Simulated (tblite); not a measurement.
# SnSi2H8 (SMILES [SiH3][SiH2][SnH3]): a chain of runs

We compute a geometry optimisation (GFN1-xTB), then a geometry optimisation, then a geometry optimisation, then a structure relaxation, then a geometry optimisation, then a geometry optimisation of SnSi2H8. The setting varied is the optimiser. The job is set up through an ASE script.

Program for the calculation: tblite 0.8.0.

2 further runs of the same task are left out: 2 set aside as unsound or not needed.

## Step 1: The structure to begin with

SnSi2H8 has 11 atoms, charge 0, and is taken as a singlet. As SMILES, `[SiH3][SiH2][SnH3]`. Geometry: relaxed at PBE0-D4/def2-TZVP. The run starts from this shape.

Bond lengths: Si1–Si2 2.336 Å, Si2–Sn3 2.562 Å, Si1–H4 1.488 Å, Si1–H5 1.488 Å, Si1–H6 1.488 Å, Si2–H7 1.489 Å, Si2–H8 1.489 Å, Sn3–H9 1.708 Å, Sn3–H10 1.708 Å, Sn3–H11 1.708 Å. Some angles: Si1–Si2–Sn3 110.5°, Si1–Si2–H7 110.0°, Si1–Si2–H8 110.0°, Sn3–Si2–H7 109.1°, Sn3–Si2–H8 109.1°, Si2–Si1–H4 111.6°, Si2–Si1–H5 109.5°, Si2–Si1–H6 109.5°, Si2–Sn3–H9 110.3°, Si2–Sn3–H10 110.3°.

## Step 2: A geometry optimisation at GFN1-xTB (run 1)

File script.py:

```python
"""GFN1-xTB geometry optimisation with ASE"""
import json
import numpy as np
from ase import Atoms
from tblite.ase import TBLite
from ase.units import Debye
from ase.optimize import BFGS

molecule = Atoms(
    symbols=["Si", "Si", "Sn", "H", "H", "H", "H", "H", "H", "H", "H"],
    positions=[
        [-1.264900, 1.477600, -0.557600],
        [-0.703500, -0.751300, -0.140900],
        [1.729300, -0.931000, 0.643700],
        [-2.674600, 1.611500, -1.013600],
        [-0.367400, 2.028300, -1.608500],
        [-1.085600, 2.276200, 0.684700],
        [-0.878400, -1.560200, -1.379300],
        [-1.598100, -1.313700, 0.908800],
        [1.959300, -0.030400, 2.076600],
        [2.784800, -0.311300, -0.547600],
        [2.164400, -2.552800, 0.954200],
    ],
)
start = molecule.get_positions()

molecule.calc = TBLite(method="GFN1-xTB", multiplicity=1, verbosity=0)
opt = BFGS(molecule, trajectory="opt.traj", logfile="-")
done = opt.run(fmax=0.02, steps=300)
print("converged:", done, "after", opt.nsteps, "steps")
print(f"Energy: {molecule.get_potential_energy():.6f} eV")
print(f"Dipole: {np.linalg.norm(molecule.get_dipole_moment()) / Debye:.4f} D")
for a, q in zip(molecule, molecule.get_charges()):
    print(f"{a.symbol}{a.index + 1} {q:+.4f}")
print("Final positions (angstrom):")
for a in molecule:
    print(f"{a.symbol:<2} {a.x:12.6f} {a.y:12.6f} {a.z:12.6f}")
print(f"largest displacement {np.linalg.norm(molecule.positions - start, axis=1).max():.4f} angstrom")
json.dump(dict(energy=molecule.get_potential_energy(), forces=molecule.get_forces().tolist(), dipole=molecule.get_dipole_moment().tolist(), charges=molecule.get_charges().tolist(),
               symbols=molecule.get_chemical_symbols(), start=start.tolist(), final=molecule.positions.tolist(), success=bool(done)), open("results.json", "w"))
```

On the command line:

```console
python script.py
```

The log of the run:

```text
Step     Time          Energy          fmax
BFGS:    0 hh:mm:ss     -285.403034        0.495287
BFGS:    1 hh:mm:ss     -285.431434        0.455191
BFGS:    2 hh:mm:ss     -285.524608        0.283875
BFGS:    3 hh:mm:ss     -285.530686        0.228990
BFGS:    4 hh:mm:ss     -285.547416        0.386555
BFGS:    5 hh:mm:ss     -285.552620        0.407811
BFGS:    6 hh:mm:ss     -285.564275        0.269626
BFGS:    7 hh:mm:ss     -285.567756        0.166221
BFGS:    8 hh:mm:ss     -285.571452        0.146110
BFGS:    9 hh:mm:ss     -285.573334        0.124171
BFGS:   10 hh:mm:ss     -285.574094        0.084307
BFGS:   11 hh:mm:ss     -285.574361        0.052314
BFGS:   12 hh:mm:ss     -285.574611        0.070724
BFGS:   13 hh:mm:ss     -285.574991        0.092404
BFGS:   14 hh:mm:ss     -285.575403        0.077867
BFGS:   15 hh:mm:ss     -285.575632        0.032710
BFGS:   16 hh:mm:ss     -285.575699        0.018359
converged: True after 16 steps
Energy: -285.575699 eV
Dipole: 1.5302 D
Si1 +0.1787
Si2 +0.2036
Sn3 -0.0791
H4 -0.0614
H5 -0.0622
H6 -0.0622
H7 -0.0596
H8 -0.0596
H9 -0.0018
H10 -0.0018
H11 +0.0053
Final positions (angstrom):
Si    -1.290531     1.466285    -0.564443
Si    -0.745392    -0.746870    -0.154531
Sn     1.680812    -0.945560     0.629996
H     -2.654246     1.734767    -1.020574
H     -0.431881     2.083271    -1.576336
H     -1.117207     2.319712     0.611780
H     -0.905590    -1.630075    -1.311154
H     -1.586109    -1.397043     0.852423
H      2.044224    -0.097229     2.025856
H      2.821812    -0.361859    -0.445917
H      2.249408    -2.482500     0.973402
largest displacement 0.1251 angstrom
```

Run time: 0.75 s. Hardware: 1 thread of Intel Xeon Platinum 8375C at 2.90GHz (Ice Lake), shared host.

Step by step:

| step | energy from the first frame kept (eV) | largest force (eV/Å) |
| --- | --- | --- |
| 0 | 0.0000 | 0.4953 |
| 1 | -0.0284 | 0.4552 |
| 2 | -0.1216 | 0.2839 |
| 3 | -0.1277 | 0.2290 |
| 4 | -0.1444 | 0.3866 |
| 5 | -0.1496 | 0.4078 |
| 6 | -0.1612 | 0.2696 |
| 7 | -0.1647 | 0.1662 |
| 8 | -0.1684 | 0.1461 |
| 9 | -0.1703 | 0.1242 |
| 10 | -0.1711 | 0.0843 |
| 11 | -0.1713 | 0.0523 |
| 12 | -0.1716 | 0.0707 |
| 13 | -0.1720 | 0.0924 |
| 14 | -0.1724 | 0.0779 |
| 15 | -0.1726 | 0.0327 |
| 16 | -0.1727 | 0.0184 |

After the run. Bond lengths: Si1–Si2 2.316 Å, Si2–Sn3 2.558 Å, Si1–H4 1.463 Å, Si1–H5 1.464 Å, Si1–H6 1.464 Å, Si2–H7 1.464 Å, Si2–H8 1.464 Å, Sn3–H9 1.673 Å, Sn3–H10 1.673 Å, Sn3–H11 1.674 Å. Some angles: Si1–Si2–Sn3 110.6°, Si1–Si2–H7 114.3°, Si1–Si2–H8 114.3°, Sn3–Si2–H7 107.4°, Sn3–Si2–H8 107.4°, Si2–Si1–H4 116.7°, Si2–Si1–H5 112.8°, Si2–Si1–H6 112.8°, Si2–Sn3–H9 115.0°, Si2–Sn3–H10 115.0°.

## Step 3: A structure relaxation at GFN1-xTB (run 2)

File script.py:

```python
# GFN1-xTB geometry optimisation with ASE
import json
import numpy as np
from ase import Atom, Atoms
from tblite.ase import TBLite
from ase.units import kcal, mol as mol_
from ase.units import Debye
from ase.optimize import LBFGS

atoms = Atoms([
    Atom("Si", (-1.264900, 1.477600, -0.557600)),
    Atom("Si", (-0.703500, -0.751300, -0.140900)),
    Atom("Sn", (1.729300, -0.931000, 0.643700)),
    Atom("H", (-2.674600, 1.611500, -1.013600)),
    Atom("H", (-0.367400, 2.028300, -1.608500)),
    Atom("H", (-1.085600, 2.276200, 0.684700)),
    Atom("H", (-0.878400, -1.560200, -1.379300)),
    Atom("H", (-1.598100, -1.313700, 0.908800)),
    Atom("H", (1.959300, -0.030400, 2.076600)),
    Atom("H", (2.784800, -0.311300, -0.547600)),
    Atom("H", (2.164400, -2.552800, 0.954200)),
])
start = atoms.get_positions()

atoms.calc = TBLite(method="GFN1-xTB", verbosity=0)
opt = LBFGS(atoms, trajectory="opt.traj", logfile="-")
done = opt.run(fmax=0.02, steps=300)
print("converged:", done, "after", opt.nsteps, "steps")
print(f"Potential energy: {atoms.get_potential_energy() / (kcal / mol_):.6f} kcal/mol")
print(f"Dipole: {np.linalg.norm(atoms.get_dipole_moment()) / Debye:.4f} D")
for a, q in zip(atoms, atoms.get_charges()):
    print(f"{a.symbol}{a.index + 1} {q:+.4f}")
print("Final positions (angstrom):")
for a in atoms:
    print(f"{a.symbol:<2} {a.x:12.6f} {a.y:12.6f} {a.z:12.6f}")
print(f"largest displacement {np.linalg.norm(atoms.positions - start, axis=1).max():.4f} angstrom")
json.dump(dict(energy=atoms.get_potential_energy(), forces=atoms.get_forces().tolist(), dipole=atoms.get_dipole_moment().tolist(), charges=atoms.get_charges().tolist(),
               symbols=atoms.get_chemical_symbols(), start=start.tolist(), final=atoms.positions.tolist(), success=bool(done)), open("results.json", "w"))
```

On the command line:

```console
python script.py
```

The log of the run:

```text
Step     Time          Energy          fmax
LBFGS:    0 hh:mm:ss     -285.403034        0.495287
LBFGS:    1 hh:mm:ss     -285.431434        0.455191
LBFGS:    2 hh:mm:ss     -285.524608        0.283875
LBFGS:    3 hh:mm:ss     -285.530686        0.228990
LBFGS:    4 hh:mm:ss     -285.547416        0.386555
LBFGS:    5 hh:mm:ss     -285.552620        0.407811
LBFGS:    6 hh:mm:ss     -285.564275        0.269626
LBFGS:    7 hh:mm:ss     -285.567756        0.166221
LBFGS:    8 hh:mm:ss     -285.571452        0.146110
LBFGS:    9 hh:mm:ss     -285.573334        0.124171
LBFGS:   10 hh:mm:ss     -285.574094        0.084307
LBFGS:   11 hh:mm:ss     -285.574361        0.052314
LBFGS:   12 hh:mm:ss     -285.574611        0.070724
LBFGS:   13 hh:mm:ss     -285.574991        0.092404
LBFGS:   14 hh:mm:ss     -285.575403        0.077867
LBFGS:   15 hh:mm:ss     -285.575632        0.032710
LBFGS:   16 hh:mm:ss     -285.575699        0.018359
converged: True after 16 steps
Potential energy: -6585.532128 kcal/mol
Dipole: 1.5302 D
Si1 +0.1787
Si2 +0.2036
Sn3 -0.0791
H4 -0.0614
H5 -0.0622
H6 -0.0622
H7 -0.0596
H8 -0.0596
H9 -0.0018
H10 -0.0018
H11 +0.0053
Final positions (angstrom):
Si    -1.290531     1.466285    -0.564443
Si    -0.745392    -0.746870    -0.154531
Sn     1.680812    -0.945560     0.629996
H     -2.654246     1.734767    -1.020574
H     -0.431881     2.083271    -1.576336
H     -1.117207     2.319712     0.611780
H     -0.905590    -1.630075    -1.311154
H     -1.586109    -1.397043     0.852423
H      2.044224    -0.097229     2.025856
H      2.821812    -0.361859    -0.445917
H      2.249408    -2.482500     0.973402
largest displacement 0.1251 angstrom
```

Run time: 0.72 s. Hardware: 1 thread of Intel Xeon Platinum 8375C at 2.90GHz (Ice Lake), shared host.

Steps, from the record of the run:

| step | energy from the first frame kept (eV) | largest force (eV/Å) |
| --- | --- | --- |
| 0 | 0.0000 | 0.4953 |
| 1 | -0.0284 | 0.4552 |
| 2 | -0.1216 | 0.2839 |
| 3 | -0.1277 | 0.2290 |
| 4 | -0.1444 | 0.3866 |
| 5 | -0.1496 | 0.4078 |
| 6 | -0.1612 | 0.2696 |
| 7 | -0.1647 | 0.1662 |
| 8 | -0.1684 | 0.1461 |
| 9 | -0.1703 | 0.1242 |
| 10 | -0.1711 | 0.0843 |
| 11 | -0.1713 | 0.0523 |
| 12 | -0.1716 | 0.0707 |
| 13 | -0.1720 | 0.0924 |
| 14 | -0.1724 | 0.0779 |
| 15 | -0.1726 | 0.0327 |
| 16 | -0.1727 | 0.0184 |

After the run. Bond lengths: Si1–Si2 2.316 Å, Si2–Sn3 2.558 Å, Si1–H4 1.463 Å, Si1–H5 1.464 Å, Si1–H6 1.464 Å, Si2–H7 1.464 Å, Si2–H8 1.464 Å, Sn3–H9 1.673 Å, Sn3–H10 1.673 Å, Sn3–H11 1.674 Å. Some angles: Si1–Si2–Sn3 110.6°, Si1–Si2–H7 114.3°, Si1–Si2–H8 114.3°, Sn3–Si2–H7 107.4°, Sn3–Si2–H8 107.4°, Si2–Si1–H4 116.7°, Si2–Si1–H5 112.8°, Si2–Si1–H6 112.8°, Si2–Sn3–H9 115.0°, Si2–Sn3–H10 115.0°.

Run 3 isn't shown in full; the table further down has it.

## Step 4: A structure relaxation at GFN1-xTB (run 4)

File xtb_job.py:

```python
import json
import numpy as np
from ase import Atom, Atoms
from tblite.ase import TBLite
from ase.units import kJ, mol as mol_
from ase.units import Debye
from ase.optimize import FIRE

atoms = Atoms([
    Atom("Si", (-1.264900, 1.477600, -0.557600)),
    Atom("Si", (-0.703500, -0.751300, -0.140900)),
    Atom("Sn", (1.729300, -0.931000, 0.643700)),
    Atom("H", (-2.674600, 1.611500, -1.013600)),
    Atom("H", (-0.367400, 2.028300, -1.608500)),
    Atom("H", (-1.085600, 2.276200, 0.684700)),
    Atom("H", (-0.878400, -1.560200, -1.379300)),
    Atom("H", (-1.598100, -1.313700, 0.908800)),
    Atom("H", (1.959300, -0.030400, 2.076600)),
    Atom("H", (2.784800, -0.311300, -0.547600)),
    Atom("H", (2.164400, -2.552800, 0.954200)),
])
start = atoms.get_positions()

atoms.calc = TBLite(method="GFN1-xTB", charge=0, multiplicity=1, verbosity=0)
opt = FIRE(atoms, trajectory="opt.traj", logfile="-")
done = opt.run(fmax=0.02, steps=300)
print("converged:", done, "after", opt.nsteps, "steps")
print(f"Energy: {atoms.get_potential_energy() / (kJ / mol_):.6f} kJ/mol")
print(f"Dipole: {np.linalg.norm(atoms.get_dipole_moment()) / Debye:.4f} D")
for a, q in zip(atoms, atoms.get_charges()):
    print(f"{a.symbol}{a.index + 1} {q:+.4f}")
print("Final positions (angstrom):")
for a in atoms:
    print(f"{a.symbol:<2} {a.x:12.6f} {a.y:12.6f} {a.z:12.6f}")
print(f"largest displacement {np.linalg.norm(atoms.positions - start, axis=1).max():.4f} angstrom")
json.dump(dict(energy=atoms.get_potential_energy(), forces=atoms.get_forces().tolist(), dipole=atoms.get_dipole_moment().tolist(), charges=atoms.get_charges().tolist(),
               symbols=atoms.get_chemical_symbols(), start=start.tolist(), final=atoms.positions.tolist(), success=bool(done)), open("results.json", "w"))
```

On the command line:

```console
python xtb_job.py
```

The log of the run:

```text
Step     Time          Energy          fmax
FIRE:    0 hh:mm:ss     -285.403034        0.495287
FIRE:    1 hh:mm:ss     -285.423327        0.467183
FIRE:    2 hh:mm:ss     -285.456860        0.412785
FIRE:    3 hh:mm:ss     -285.492491        0.334810
FIRE:    4 hh:mm:ss     -285.519828        0.239202
FIRE:    5 hh:mm:ss     -285.534047        0.216133
FIRE:    6 hh:mm:ss     -285.537953        0.272401
FIRE:    7 hh:mm:ss     -285.538934        0.265076
FIRE:    8 hh:mm:ss     -285.540797        0.250847
FIRE:    9 hh:mm:ss     -285.543355        0.230594
FIRE:   10 hh:mm:ss     -285.546366        0.205615
FIRE:   11 hh:mm:ss     -285.549564        0.177794
FIRE:   12 hh:mm:ss     -285.552699        0.149698
FIRE:   13 hh:mm:ss     -285.555576        0.124756
FIRE:   14 hh:mm:ss     -285.558320        0.105610
FIRE:   15 hh:mm:ss     -285.560788        0.098265
FIRE:   16 hh:mm:ss     -285.562970        0.102026
FIRE:   17 hh:mm:ss     -285.565010        0.107871
FIRE:   18 hh:mm:ss     -285.567119        0.106791
FIRE:   19 hh:mm:ss     -285.569408        0.094418
FIRE:   20 hh:mm:ss     -285.571725        0.073569
FIRE:   21 hh:mm:ss     -285.573620        0.068167
FIRE:   22 hh:mm:ss     -285.574550        0.086848
FIRE:   23 hh:mm:ss     -285.574617        0.083644
FIRE:   24 hh:mm:ss     -285.574740        0.077364
FIRE:   25 hh:mm:ss     -285.574900        0.068228
FIRE:   26 hh:mm:ss     -285.575073        0.056666
FIRE:   27 hh:mm:ss     -285.575236        0.043259
FIRE:   28 hh:mm:ss     -285.575368        0.029071
FIRE:   29 hh:mm:ss     -285.575461        0.019784
converged: True after 29 steps
Energy: -27553.843406 kJ/mol
Dipole: 1.5980 D
Si1 +0.1794
Si2 +0.2047
Sn3 -0.0797
H4 -0.0617
H5 -0.0619
H6 -0.0619
H7 -0.0594
H8 -0.0594
H9 -0.0025
H10 -0.0025
H11 +0.0049
Final positions (angstrom):
Si    -1.287114     1.467976    -0.563553
Si    -0.750239    -0.748424    -0.155887
Sn     1.677071    -0.945844     0.628848
H     -2.652571     1.728845    -1.019403
H     -0.430255     2.086419    -1.576795
H     -1.115937     2.322992     0.612451
H     -0.904794    -1.631966    -1.313959
H     -1.587163    -1.398303     0.855486
H      2.045077    -0.097086     2.023447
H      2.821153    -0.361205    -0.443528
H      2.250072    -2.480504     0.973394
largest displacement 0.1210 angstrom
```

Wall time 0.83 s (1 thread of Intel Xeon Platinum 8375C at 2.90GHz (Ice Lake), shared host).

Step by step:

| step | energy from the first frame kept (eV) | largest force (eV/Å) |
| --- | --- | --- |
| 0 | 0.0000 | 0.4953 |
| 2 | -0.0538 | 0.4128 |
| 4 | -0.1168 | 0.2392 |
| 6 | -0.1349 | 0.2724 |
| 8 | -0.1378 | 0.2508 |
| 10 | -0.1433 | 0.2056 |
| 12 | -0.1497 | 0.1497 |
| 14 | -0.1553 | 0.1056 |
| 16 | -0.1599 | 0.1020 |
| 18 | -0.1641 | 0.1068 |
| 20 | -0.1687 | 0.0736 |
| 22 | -0.1715 | 0.0868 |
| 24 | -0.1717 | 0.0774 |
| 26 | -0.1720 | 0.0567 |
| 28 | -0.1723 | 0.0291 |
| 29 | -0.1724 | 0.0198 |

After the run. Bond lengths: Si1–Si2 2.317 Å, Si2–Sn3 2.559 Å, Si1–H4 1.463 Å, Si1–H5 1.464 Å, Si1–H6 1.464 Å, Si2–H7 1.465 Å, Si2–H8 1.465 Å, Sn3–H9 1.674 Å, Sn3–H10 1.674 Å, Sn3–H11 1.674 Å. Some angles: Si1–Si2–Sn3 110.3°, Si1–Si2–H7 114.4°, Si1–Si2–H8 114.4°, Sn3–Si2–H7 107.2°, Sn3–Si2–H8 107.2°, Si2–Si1–H4 116.2°, Si2–Si1–H5 113.0°, Si2–Si1–H6 113.0°, Si2–Sn3–H9 115.2°, Si2–Sn3–H10 115.2°.

Run 5 isn't shown in full; the table further down has it.

## Step 5: A geometry optimisation at GFN1-xTB (run 6)

File calc.py:

```python
import json
import numpy as np
from ase import Atom, Atoms
from tblite.ase import TBLite
from ase.units import kJ, mol as mol_
from ase.units import Debye
from ase.optimize import MDMin

mol = Atoms([
    Atom("Si", (-1.264900, 1.477600, -0.557600)),
    Atom("Si", (-0.703500, -0.751300, -0.140900)),
    Atom("Sn", (1.729300, -0.931000, 0.643700)),
    Atom("H", (-2.674600, 1.611500, -1.013600)),
    Atom("H", (-0.367400, 2.028300, -1.608500)),
    Atom("H", (-1.085600, 2.276200, 0.684700)),
    Atom("H", (-0.878400, -1.560200, -1.379300)),
    Atom("H", (-1.598100, -1.313700, 0.908800)),
    Atom("H", (1.959300, -0.030400, 2.076600)),
    Atom("H", (2.784800, -0.311300, -0.547600)),
    Atom("H", (2.164400, -2.552800, 0.954200)),
])
start = mol.get_positions()

mol.calc = TBLite(method="GFN1-xTB", charge=0, verbosity=0)
opt = MDMin(mol, trajectory="opt.traj", logfile="-")
done = opt.run(fmax=0.02, steps=300)
print("converged:", done, "after", opt.nsteps, "steps")
print(f"E: {mol.get_potential_energy() / (kJ / mol_):.6f} kJ/mol")
print(f"Dipole: {np.linalg.norm(mol.get_dipole_moment()) / Debye:.4f} D")
for a, q in zip(mol, mol.get_charges()):
    print(f"{a.symbol}{a.index + 1} {q:+.4f}")
print("Final positions (angstrom):")
for a in mol:
    print(f"{a.symbol:<2} {a.x:12.6f} {a.y:12.6f} {a.z:12.6f}")
print(f"largest displacement {np.linalg.norm(mol.positions - start, axis=1).max():.4f} angstrom")
json.dump(dict(energy=mol.get_potential_energy(), forces=mol.get_forces().tolist(), dipole=mol.get_dipole_moment().tolist(), charges=mol.get_charges().tolist(),
               symbols=mol.get_chemical_symbols(), start=start.tolist(), final=mol.positions.tolist(), success=bool(done)), open("results.json", "w"))
```

On the command line:

```console
python calc.py
```

The log of the run:

```text
Step     Time          Energy          fmax
MDMin:    0 hh:mm:ss     -285.403034        0.495287
MDMin:    1 hh:mm:ss     -285.441690        0.439159
MDMin:    2 hh:mm:ss     -285.509755        0.282066
MDMin:    3 hh:mm:ss     -285.545044        0.371232
MDMin:    4 hh:mm:ss     -285.549523        0.415163
MDMin:    5 hh:mm:ss     -285.556853        0.144900
MDMin:    6 hh:mm:ss     -285.560955        0.256176
MDMin:    7 hh:mm:ss     -285.564233        0.099567
MDMin:    8 hh:mm:ss     -285.566346        0.087092
MDMin:    9 hh:mm:ss     -285.568689        0.087907
MDMin:   10 hh:mm:ss     -285.569908        0.180995
MDMin:   11 hh:mm:ss     -285.571191        0.072127
MDMin:   12 hh:mm:ss     -285.572149        0.058957
MDMin:   13 hh:mm:ss     -285.573139        0.075564
MDMin:   14 hh:mm:ss     -285.573425        0.132859
MDMin:   15 hh:mm:ss     -285.573979        0.044343
MDMin:   16 hh:mm:ss     -285.574391        0.052170
MDMin:   17 hh:mm:ss     -285.574602        0.081439
MDMin:   18 hh:mm:ss     -285.574859        0.038225
MDMin:   19 hh:mm:ss     -285.575067        0.032456
MDMin:   20 hh:mm:ss     -285.575329        0.034631
MDMin:   21 hh:mm:ss     -285.575382        0.077303
MDMin:   22 hh:mm:ss     -285.575571        0.022904
MDMin:   23 hh:mm:ss     -285.575672        0.024192
MDMin:   24 hh:mm:ss     -285.575745        0.039755
MDMin:   25 hh:mm:ss     -285.575802        0.022986
MDMin:   26 hh:mm:ss     -285.575830        0.017861
converged: True after 26 steps
E: -27553.879057 kJ/mol
Dipole: 1.5515 D
Si1 +0.1785
Si2 +0.2031
Sn3 -0.0792
H4 -0.0613
H5 -0.0620
H6 -0.0620
H7 -0.0594
H8 -0.0594
H9 -0.0018
H10 -0.0018
H11 +0.0052
Final positions (angstrom):
Si    -1.290003     1.466283    -0.564277
Si    -0.746013    -0.745684    -0.154855
Sn     1.679121    -0.944042     0.629297
H     -2.654157     1.730490    -1.020090
H     -0.431349     2.079825    -1.577984
H     -1.117920     2.316693     0.614074
H     -0.899956    -1.626093    -1.314350
H     -1.583042    -1.392179     0.857405
H      2.044036    -0.097701     2.025859
H      2.821633    -0.362336    -0.445934
H      2.242951    -2.482357     0.971356
largest displacement 0.1209 angstrom
```

It took 0.79 s on 1 thread of Intel Xeon Platinum 8375C at 2.90GHz (Ice Lake), shared host.

Step by step:

| step | energy from the first frame kept (eV) | largest force (eV/Å) |
| --- | --- | --- |
| 0 | 0.0000 | 0.4953 |
| 2 | -0.1067 | 0.2821 |
| 4 | -0.1465 | 0.4152 |
| 6 | -0.1579 | 0.2562 |
| 8 | -0.1633 | 0.0871 |
| 10 | -0.1669 | 0.1810 |
| 12 | -0.1691 | 0.0590 |
| 14 | -0.1704 | 0.1329 |
| 16 | -0.1714 | 0.0522 |
| 18 | -0.1718 | 0.0382 |
| 20 | -0.1723 | 0.0346 |
| 22 | -0.1725 | 0.0229 |
| 24 | -0.1727 | 0.0398 |
| 26 | -0.1728 | 0.0179 |

After the run. Bond lengths: Si1–Si2 2.314 Å, Si2–Sn3 2.556 Å, Si1–H4 1.462 Å, Si1–H5 1.463 Å, Si1–H6 1.463 Å, Si2–H7 1.464 Å, Si2–H8 1.464 Å, Sn3–H9 1.673 Å, Sn3–H10 1.673 Å, Sn3–H11 1.674 Å. Some angles: Si1–Si2–Sn3 110.6°, Si1–Si2–H7 114.2°, Si1–Si2–H8 114.2°, Sn3–Si2–H7 107.2°, Sn3–Si2–H8 107.2°, Si2–Si1–H4 116.6°, Si2–Si1–H5 112.7°, Si2–Si1–H6 112.7°, Si2–Sn3–H9 115.1°, Si2–Sn3–H10 115.1°.

## Step 6: All runs side by side

| run | optimiser | energy (Eh) | dipole moment (D) | wall time |
| --- | --- | --- | --- | --- |
| 1 | BFGS | -10.494713 | 1.53 | 0.75 s |
| 2 | LBFGS | -10.494713 | 1.53 | 0.72 s |
| 3 | BFGSLineSearch | -10.494730 | 1.60 | 0.74 s |
| 4 | FIRE | -10.494705 | 1.60 | 0.83 s |
| 5 | FIRE2 | -10.494711 | 1.57 | 0.79 s |
| 6 | MDMin | -10.494718 | 1.55 | 0.79 s |

## Step 7: What came out

| quantity | value |
| --- | --- |
| run 6, GFN1-xTB: total energy at the end | -10.49472 Eh |
| run 6, GFN1-xTB: dipole moment | 1.55 D |

What this shows: The lowest energy is that of run 3; the highest lies 0.001 eV above it. All runs together took 4.6 s, the longest 0.83 s.
